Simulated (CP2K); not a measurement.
# GFN2-xTB run of SnClF2 (SMILES [F][Sn]([F])[Cl])

What is the vertical electron affinity of SnClF2 at GFN2-xTB? 

The calculation is run with CP2K 2026.2.

4 further runs of the same task are left out: 1 that didn't finish, 3 set aside as unsound or not needed.

### 1 Starting point

The species is SnClF2 (4 atoms), meant as a doublet with charge 0. SMILES: `[F][Sn]([F])[Cl]`. Geometry: a GFN2-xTB relaxation, a rough one for these elements and not checked as a minimum.

Bond lengths: F1–Sn2 2.143 Å, Sn2–F3 2.143 Å, Sn2–Cl4 2.425 Å. Angles: F1–Sn2–F3 111.9°, F1–Sn2–Cl4 107.7°, F3–Sn2–Cl4 107.7°.

### 2 The energy at GFN2-xTB

Contents of job.inp:

```
&GLOBAL
 PROJECT_NAME job
 RUN_TYPE ENERGY
 PRINT_LEVEL MEDIUM
&END GLOBAL

&FORCE_EVAL
 METHOD Quickstep
 &DFT
  MULTIPLICITY 2
  UKS T
  # Quickstep
  &QS
   METHOD XTB
   EPS_DEFAULT 1.0E-10
   &XTB
    GFN_TYPE TBLITE
    &TBLITE
     METHOD GFN2
    &END TBLITE
    CHECK_ATOMIC_CHARGES F
   &END XTB
  &END QS
  # isolated system
  &POISSON
   PERIODIC NONE
   POISSON_SOLVER ANALYTIC
  &END POISSON
  # self-consistent field
  &SCF
   SCF_GUESS ATOMIC
   EPS_SCF 1.0E-06
   MAX_SCF 150
   ADDED_MOS 2
   &DIAGONALIZATION
    ALGORITHM STANDARD
   &END DIAGONALIZATION
   &MIXING
    METHOD DIRECT_P_MIXING
    ALPHA 0.4
   &END MIXING
  &END SCF
  # extra output
  &PRINT
   &MOMENTS
    PERIODIC F
    REFERENCE COM
    MAX_MOMENT 1
   &END MOMENTS
   &MO ON
    ENERGIES T
    OCCUPATION_NUMBERS T
    NDIGITS 6
    &EACH
     QS_SCF 0
    &END EACH
    ADD_LAST NUMERIC
   &END MO
   &HIRSHFELD OFF
   &END HIRSHFELD
  &END PRINT
 &END DFT
 &SUBSYS
  &CELL
   ABC 13 11.7 13.4
   PERIODIC NONE
  &END CELL
  &COORD
   UNIT bohr
   F     -2.1813109    -0.9230745     3.1068231
   Sn     0.4258309     0.8352778     0.5555228
   F      3.5577118    -1.5830425    -0.3026585
   Cl    -1.8022507     1.6708391    -3.3597063
  &END COORD
  &TOPOLOGY
   &CENTER_COORDINATES
   &END CENTER_COORDINATES
  &END TOPOLOGY
 &END SUBSYS
&END FORCE_EVAL
```

Command:

```
OMP_NUM_THREADS=1 cp2k.psmp -i job.inp -o job.out
```

The log of the run:

```text
CP2K| version string:                                       CP2K version 2026.2
[...]
 GLOBAL| Method name                                                        CP2K
[...]
 GLOBAL| Run type                                                         ENERGY
[...]
                             - Atoms:                                          4
[...]
                             - Spherical basis functions:                     26
[...]
 Number of electrons:                                                         13
[...]
  *** SCF run converged in    53 steps ***
[...]
  Fermi energy:                                                -0.45285721289366
[...]
 TB_DIPOLE| Moment [Debye]         -0.06616362       3.03968482      -0.70022307
 TB_DIPOLE| Derivative [a.u.]       0.00000000       0.00000000       0.00000000
[...]
 ENERGY| Total FORCE_EVAL ( QS ) energy [hartree]            -16.229127641679188
[...]
```

Run time: 0.3 s. Hardware: 1 thread of Arm Neoverse V2, shared host.

### 3 The singlet anion, same level

Contents of molecule.inp:

```
&GLOBAL
    PROJECT_NAME molecule
    RUN_TYPE ENERGY
    PRINT_LEVEL MEDIUM
&END GLOBAL

&FORCE_EVAL
    METHOD QUICKSTEP
    &DFT
        CHARGE -1
        &QS
            METHOD XTB
            EPS_DEFAULT 1.0E-10
            &XTB
                GFN_TYPE TBLITE
                &TBLITE
                    METHOD GFN2
                &END TBLITE
                CHECK_ATOMIC_CHARGES F
            &END XTB
        &END QS
        &POISSON
            PERIODIC NONE
            POISSON_SOLVER ANALYTIC
        &END POISSON
        &SCF
            SCF_GUESS ATOMIC
            EPS_SCF 1.0E-06
            MAX_SCF 150
            ADDED_MOS 8
            &DIAGONALIZATION
                ALGORITHM STANDARD
            &END DIAGONALIZATION
            &MIXING
                METHOD DIRECT_P_MIXING
                ALPHA 0.4
            &END MIXING
        &END SCF
        &PRINT
            &MOMENTS
                PERIODIC F
                REFERENCE COM
                MAX_MOMENT 1
            &END MOMENTS
            &MO ON
                ENERGIES T
                OCCUPATION_NUMBERS T
                NDIGITS 6
                &EACH
                    QS_SCF 0
                &END EACH
                ADD_LAST NUMERIC
            &END MO
            &HIRSHFELD OFF
            &END HIRSHFELD
        &END PRINT
    &END DFT
    &SUBSYS
        &CELL
            ABC 13 11.7 13.4
            PERIODIC NONE
        &END CELL
        &COORD
            UNIT bohr
            F     -2.1813109    -0.9230745     3.1068231
            Sn     0.4258309     0.8352778     0.5555228
            F      3.5577118    -1.5830425    -0.3026585
            Cl    -1.8022507     1.6708391    -3.3597063
        &END COORD
        &TOPOLOGY
            &CENTER_COORDINATES
            &END CENTER_COORDINATES
        &END TOPOLOGY
    &END SUBSYS
&END FORCE_EVAL
```

Command:

```
OMP_NUM_THREADS=1 cp2k.psmp molecule.inp > molecule.out
```

The log of the run:

```text
CP2K| version string:                                       CP2K version 2026.2
[...]
 GLOBAL| Method name                                                        CP2K
[...]
 GLOBAL| Run type                                                         ENERGY
[...]
                             - Atoms:                                          4
[...]
                             - Spherical basis functions:                     26
[...]
 Number of electrons:                                                         26
[...]
  *** SCF run converged in    29 steps ***
[...]
  Fermi energy:                                                -0.02931342655233
[...]
 TB_DIPOLE| Moment [Debye]          1.31822781       3.79750490       1.48309428
 TB_DIPOLE| Derivative [a.u.]       0.00000000       0.00000000       0.00000000
[...]
 ENERGY| Total FORCE_EVAL ( QS ) energy [hartree]            -16.563366422854980
[...]
```

It took 0.22 s on 1 thread of Arm Neoverse V2, shared host.

### 4 What came out

At GFN2-xTB:

| quantity | value |
| --- | --- |
| doublet SnClF2: total energy | -16.22913 Eh |
| doublet SnClF2: dipole moment (from atomic charges alone) | 3.12 D |
| doublet SnClF2: HOMO energy (highest over α and β) | -12.51 eV |
| doublet SnClF2: LUMO energy (lowest over α and β) | -12.14 eV |
| singlet anion: total energy | -16.56337 Eh |
| singlet anion: HOMO energy | -6.12 eV |
| singlet anion: LUMO energy | 0.10 eV |
| singlet anion: HOMO–LUMO gap | 6.22 eV |
| vertical electron affinity (to the singlet anion) | 9.095 eV |

At fixed nuclei the extra electron is bound by 9.10 eV (210 kcal/mol). A minimal valence basis can't be trusted even for the sign of an electron affinity. xTB total energies overstate such differences by several eV unless an empirical shift is taken off; none is applied here. The dipole (doublet SnClF2) comes from point charges on the atoms alone, without atomic dipoles, so it is partial.
